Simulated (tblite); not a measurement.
**Si2H5ClO2 (SMILES O[SiH2]O[SiH2]Cl) at 3 levels**

Wanted: a comparison of 3 runs (GFN2-xTB, GFN1-xTB, IPEA1-xTB) of Si2H5ClO2. 

The calculation is run with tblite 0.8.0.

18 further runs of the same task are left out: 18 set aside as unsound or not needed.

### Step 1. Starting point

Si2H5ClO2: 10 atoms, total charge 0, spin state singlet. SMILES: `O[SiH2]O[SiH2]Cl`. The Si4–H10 distance was set to 1.920 Å, away from the relaxed value.

Bond lengths: O1–Si2 1.635 Å, Si2–O3 1.643 Å, O3–Si4 1.618 Å, Si4–Cl5 2.064 Å, O1–H6 0.959 Å, Si2–H7 1.475 Å, Si2–H8 1.483 Å, Si4–H9 1.477 Å. Some angles: O1–Si2–O3 111.8°, Si2–O3–Si4 142.4°, O3–Si4–Cl5 109.5°, O1–Si2–H7 106.4°, O1–Si2–H8 111.2°, O3–Si2–H7 107.7°, O3–Si2–H8 107.3°, Si2–O1–H6 118.0°, O3–Si4–H9 109.8°, Cl5–Si4–H9 107.4°. A long bond or contact: Si4–H10 1.920 Å.

### Step 2. Energy and forces at GFN2-xTB (run 1)

Contents of job.py:

```python
# GFN2-xTB energy and gradient with ASE
import json
import numpy as np
from ase import Atom, Atoms
from tblite.ase import TBLite
from ase.units import kJ, mol as mol_
from ase.units import Debye

system = Atoms([
    Atom("O", (1.252947, 1.533899, 0.712117)),
    Atom("Si", (1.505547, -0.081401, 0.716417)),
    Atom("O", (0.282247, -0.893001, -0.022383)),
    Atom("Si", (-1.322253, -0.878901, -0.233283)),
    Atom("Cl", (-2.189653, 0.357799, 1.173017)),
    Atom("H", (0.540847, 1.879099, 1.253917)),
    Atom("H", (2.733547, -0.312001, -0.067483)),
    Atom("H", (1.609247, -0.603801, 2.100917)),
    Atom("H", (-1.865953, -2.235501, -0.023083)),
    Atom("H", (-1.777000, -0.172600, -1.960100)),
])
start = system.get_positions()

system.calc = TBLite(method="GFN2-xTB", charge=0, multiplicity=1, accuracy=0.1)
print(f"Potential energy: {system.get_potential_energy() / (kJ / mol_):.6f} kJ/mol")
print(f"Dipole: {np.linalg.norm(system.get_dipole_moment()) / Debye:.4f} D")
print("Charges:", np.round(system.get_charges(), 4))
print("Forces (eV/angstrom):")
for a, F in zip(system, system.get_forces()):
    print(f"{a.symbol:<2} {F[0]:11.6f} {F[1]:11.6f} {F[2]:11.6f}")
json.dump(dict(energy=system.get_potential_energy(), forces=system.get_forces().tolist(), dipole=system.get_dipole_moment().tolist(), charges=system.get_charges().tolist(),
               symbols=system.get_chemical_symbols(), start=start.tolist(), final=system.positions.tolist()), open("results.json", "w"))
```

On the command line:

```bash
$ python job.py
```

Output:

```text
------------------------------------------------------------
  cycle        total energy    energy error   density error
------------------------------------------------------------
      1     -18.43169730883  -1.8516132E+01   4.0362391E-01
      2     -18.84952430018  -4.1782699E-01   1.9207443E-01
      3     -18.86075944170  -1.1235142E-02   1.0103259E-01
      4     -18.86304152283  -2.2820811E-03   4.6339836E-02
      5     -18.87146822341  -8.4267006E-03   1.9917822E-02
      6     -18.87174968836  -2.8146495E-04   6.0812709E-03
      7     -18.87180054122  -5.0852864E-05   4.3252119E-03
      8     -18.87182794980  -2.7408581E-05   2.8444490E-03
      9     -18.87186850881  -4.0559003E-05   1.3853607E-03
     10     -18.87186935657  -8.4776450E-07   1.4032321E-03
     11     -18.87187824078  -8.8842069E-06   4.8455745E-04
     12     -18.87187779996   4.4081257E-07   4.8377257E-04
     13     -18.87187912848  -1.3285166E-06   1.2676274E-04
     14     -18.87187920054  -7.2056437E-08   4.1219282E-05
     15     -18.87187920137  -8.3429441E-10   3.3892369E-05
     16     -18.87187920263  -1.2585559E-09   2.8742230E-05
     17     -18.87187920753  -4.9000946E-09   2.9388626E-06
     18     -18.87187920759  -5.6246563E-11   7.6069336E-07
------------------------------------------------------------

 total:                                   0.098 sec
Potential energy: -49548.112042 kJ/mol
Dipole: 1.3319 D
Charges: [-0.4677  0.5901 -0.4284  0.5677 -0.2664  0.3168 -0.0674 -0.0822 -0.0414
 -0.1212]
Forces (eV/angstrom):
O    -0.062977   -0.685838    0.181161
Si    0.687395    0.306421    0.193833
O    -0.617169    0.141671   -0.005630
Si   -0.733236    0.752932   -1.521271
Cl    0.327024   -0.391445   -0.581987
H     0.103313    0.071970   -0.175786
H    -0.554768    0.119303    0.108416
H    -0.171726    0.113357   -0.399865
H     0.332202    0.483663   -0.143815
H     0.689941   -0.912033    2.344945
```

Wall time 1.2 s (1 thread of Intel Xeon at 2.50GHz (Skylake/Cascade Lake), shared host).

### Step 3. Energy and gradient at GFN1-xTB (run 2)

Contents of molecule.xyz:

```xyz
10

O      1.252947     1.533899     0.712117
Si     1.505547    -0.081401     0.716417
O      0.282247    -0.893001    -0.022383
Si    -1.322253    -0.878901    -0.233283
Cl    -2.189653     0.357799     1.173017
H      0.540847     1.879099     1.253917
H      2.733547    -0.312001    -0.067483
H      1.609247    -0.603801     2.100917
H     -1.865953    -2.235501    -0.023083
H     -1.777000    -0.172600    -1.960100
```

Contents of xtb_job.py:

```python
import json
import numpy as np
from tblite.interface import Calculator
from tblite.interface import symbols_to_numbers

symbols = list(map(str, np.loadtxt("molecule.xyz", skiprows=2, usecols=0, dtype=str, ndmin=1)))
numbers = np.array(symbols_to_numbers(symbols))
positions = np.loadtxt("molecule.xyz", skiprows=2, usecols=(1, 2, 3), ndmin=2) / 0.5291772

xtb = Calculator("GFN1-xTB", numbers, positions, charge=0, uhf=0)
xtb.set("verbosity", 0)
xtb.set("accuracy", 0.1)
result = xtb.singlepoint()

print(f"Total energy: {result.get('energy') * 2625.4996:.8f} kJ/mol")
eps = np.atleast_2d(result.get("orbital-energies")) * 27.211386
occ = np.atleast_2d(result.get("orbital-occupations"))
filled = occ.sum(axis=0) if eps.shape[0] == 1 else occ[0]
homo = np.nonzero(filled > 0.5)[0].max()
print(f"HOMO {eps[0, homo]:.4f} eV")
if homo + 1 < eps.shape[1]:
    print(f"LUMO {eps[0, homo + 1]:.4f} eV, gap {eps[0, homo + 1] - eps[0, homo]:.4f} eV")
mu = result.get("dipole") * 2.541746
print(f"|mu|: {np.linalg.norm(mu):.4f} D, components " + " ".join(f"{c:.4f}" for c in mu))
q = result.get("charges")
g = result.get("gradient")
print("atom     charge      dE/dx        dE/dy        dE/dz   (Eh/bohr)")
for i, s in enumerate(symbols):
    print(f"{s:<2}{i + 1:<3} {q[i]:9.4f} {g[i, 0]:12.7f} {g[i, 1]:12.7f} {g[i, 2]:12.7f}")
print(f"gradient norm {np.linalg.norm(g):.6f} Eh/bohr")
out = {k: np.asarray(result.get(k)).tolist() for k in ("energy", "gradient", "charges", "dipole", "orbital-energies", "orbital-occupations")}
out.update(symbols=symbols, positions=(positions * 0.529177210903).tolist())
json.dump(out, open("results.json", "w"))
```

On the command line:

```bash
$ python xtb_job.py
```

Output:

```text
Total energy: -53389.30717123 kJ/mol
HOMO -11.6384 eV
LUMO -4.6580 eV, gap 6.9804 eV
|mu|: 1.6557 D, components -0.7316 -0.4434 1.4175
atom     charge      dE/dx        dE/dy        dE/dz   (Eh/bohr)
O 1     -0.5117    0.0043301    0.0129007   -0.0119915
Si2      0.4885   -0.0296867    0.0003224   -0.0035454
O 3     -0.3697    0.0041074    0.0001823    0.0021448
Si4      0.4471    0.0377426   -0.0166085    0.0359470
Cl5     -0.1399   -0.0045046    0.0088766    0.0131617
H 6      0.3680   -0.0036404   -0.0103756    0.0056973
H 7     -0.0526    0.0100900   -0.0033836   -0.0047999
H 8     -0.0706    0.0019409   -0.0050663    0.0111897
H 9     -0.0484   -0.0052124   -0.0098586    0.0055231
H 10    -0.1106   -0.0151669    0.0230107   -0.0533268
gradient norm 0.093337 Eh/bohr
```

Run time: 0.51 s. Hardware: 1 thread of Intel Xeon at 2.50GHz (Skylake/Cascade Lake), shared host.

### Step 4. Energy and gradient at IPEA1-xTB (run 3)

Contents of input.xyz:

```xyz
10

O      1.252947     1.533899     0.712117
Si     1.505547    -0.081401     0.716417
O      0.282247    -0.893001    -0.022383
Si    -1.322253    -0.878901    -0.233283
Cl    -2.189653     0.357799     1.173017
H      0.540847     1.879099     1.253917
H      2.733547    -0.312001    -0.067483
H      1.609247    -0.603801     2.100917
H     -1.865953    -2.235501    -0.023083
H     -1.777000    -0.172600    -1.960100
```

Contents of run.py:

```python
import json
import numpy as np
from tblite.interface import Calculator
from tblite.interface import symbols_to_numbers

symbols = list(map(str, np.loadtxt("input.xyz", skiprows=2, usecols=0, dtype=str, ndmin=1)))
numbers = np.array(symbols_to_numbers(symbols))
positions = np.loadtxt("input.xyz", skiprows=2, usecols=(1, 2, 3), ndmin=2) / 0.52917721

tb = Calculator("IPEA1-xTB", numbers, positions, charge=0, uhf=0)
tb.set("accuracy", 0.1)
tb.add("spin-polarization", 1.0)
sp = tb.singlepoint()

print(f"E(total): {sp.get('energy') * 2625.4996:.8f} kJ/mol")
eps = np.atleast_2d(sp.get("orbital-energies")) * 27.211386
occ = np.atleast_2d(sp.get("orbital-occupations"))
filled = occ.sum(axis=0) if eps.shape[0] == 1 else occ[0]
homo = np.nonzero(filled > 0.5)[0].max()
print("  MO   occupation   energy/eV")
for i in range(max(0, homo - 4), min(eps.shape[1], homo + 5)):
    print(f"{i + 1:4d} {filled[i]:10.4f} {eps[0, i]:12.4f}")
mu = sp.get("dipole") * 2.541746
print(f"|mu|: {np.linalg.norm(mu):.4f} D, components " + " ".join(f"{c:.4f}" for c in mu))
q = sp.get("charges")
g = sp.get("gradient")
print("atom     charge      dE/dx        dE/dy        dE/dz   (Eh/bohr)")
for i, s in enumerate(symbols):
    print(f"{s:<2}{i + 1:<3} {q[i]:9.4f} {g[i, 0]:12.7f} {g[i, 1]:12.7f} {g[i, 2]:12.7f}")
print(f"gradient norm {np.linalg.norm(g):.6f} Eh/bohr")
out = {k: np.asarray(sp.get(k)).tolist() for k in ("energy", "gradient", "charges", "dipole", "orbital-energies", "orbital-occupations")}
out.update(symbols=symbols, positions=(positions * 0.529177210903).tolist())
json.dump(out, open("results.json", "w"))
```

On the command line:

```bash
$ python run.py
```

Output:

```text
------------------------------------------------------------
  cycle        total energy    energy error   density error
------------------------------------------------------------
      1     -20.55351245458  -2.0663277E+01   3.6377534E-01
      2     -20.70255749450  -1.4904504E-01   2.0497975E-01
      3     -20.65274887251   4.9808622E-02   1.2062925E-01
      4     -20.75554740667  -1.0279853E-01   1.4508950E-02
      5     -20.75748021004  -1.9328034E-03   6.1994277E-03
      6     -20.75779034397  -3.1013393E-04   1.9879906E-03
      7     -20.75780951236  -1.9168387E-05   5.3045239E-04
      8     -20.75781204694  -2.5345855E-06   1.6869882E-04
      9     -20.75781208662  -3.9677907E-08   1.0065621E-04
     10     -20.75781212688  -4.0254061E-08   6.7827383E-05
     11     -20.75781217714  -5.0261441E-08   9.1626227E-06
     12     -20.75781217799  -8.4905949E-10   1.5662017E-06
------------------------------------------------------------

 total:                                   0.039 sec
E(total): -54499.62757018 kJ/mol
  MO   occupation   energy/eV
  12     1.0000     -13.4194
  13     1.0000     -13.1540
  14     1.0000     -13.0970
  15     1.0000     -12.4072
  16     1.0000     -12.0280
  17     0.0000      -6.0973
  18     0.0000      -5.9831
  19     0.0000      -4.9482
  20     0.0000      -4.5099
|mu|: 0.8223 D, components -0.0781 -0.6720 0.4674
atom     charge      dE/dx        dE/dy        dE/dz   (Eh/bohr)
O 1     -0.3025    0.0013200    0.0396577   -0.0132543
Si2      0.2885   -0.0214414   -0.0116624   -0.0005066
O 3     -0.2375    0.0165009   -0.0095149   -0.0005209
Si4      0.3155    0.0296731   -0.0190539    0.0341753
Cl5     -0.1359   -0.0115619    0.0210939    0.0278067
H 6      0.2461   -0.0053319   -0.0146748    0.0066968
H 7     -0.0379    0.0160176   -0.0060091   -0.0099161
H 8     -0.0399    0.0010669   -0.0067864    0.0192325
H 9     -0.0372   -0.0073210   -0.0221758    0.0071228
H 10    -0.0593   -0.0189224    0.0291257   -0.0708362
gradient norm 0.119956 Eh/bohr
```

Run time: 0.65 s. Hardware: 1 thread of Intel Xeon at 2.50GHz (Skylake/Cascade Lake), shared host.

### Step 5. All runs side by side

```tsv
run	level	spin polarization	energy (Eh)	dipole moment (D)	largest force (eV/Å)	wall time
1	GFN2-xTB	–	-18.871879	1.33	2.609	1.2 s
2	GFN1-xTB	–	-20.334913	1.66	3.087	0.51 s
3	IPEA1-xTB	1	-20.757812	0.82	4.057	0.65 s
```

### Step 6. Results

| quantity | value |
| --- | --- |
| run 3: total energy | -20.75781 Eh |
| run 3: dipole moment | 0.82 D |
| run 3: HOMO energy | -12.03 eV |
| run 3: LUMO energy | -6.10 eV |
| run 3: HOMO–LUMO gap | 5.93 eV |
| run 3: largest force on an atom | 4.057 eV/Å |

What this shows: The dipole moment (its size) runs from 0.82 D (IPEA1-xTB) to 1.66 D (GFN1-xTB). Force-field and semi-empirical energies have zeros of their own, so their totals don't compare. All runs together took 2.3 s, the longest 1.2 s.
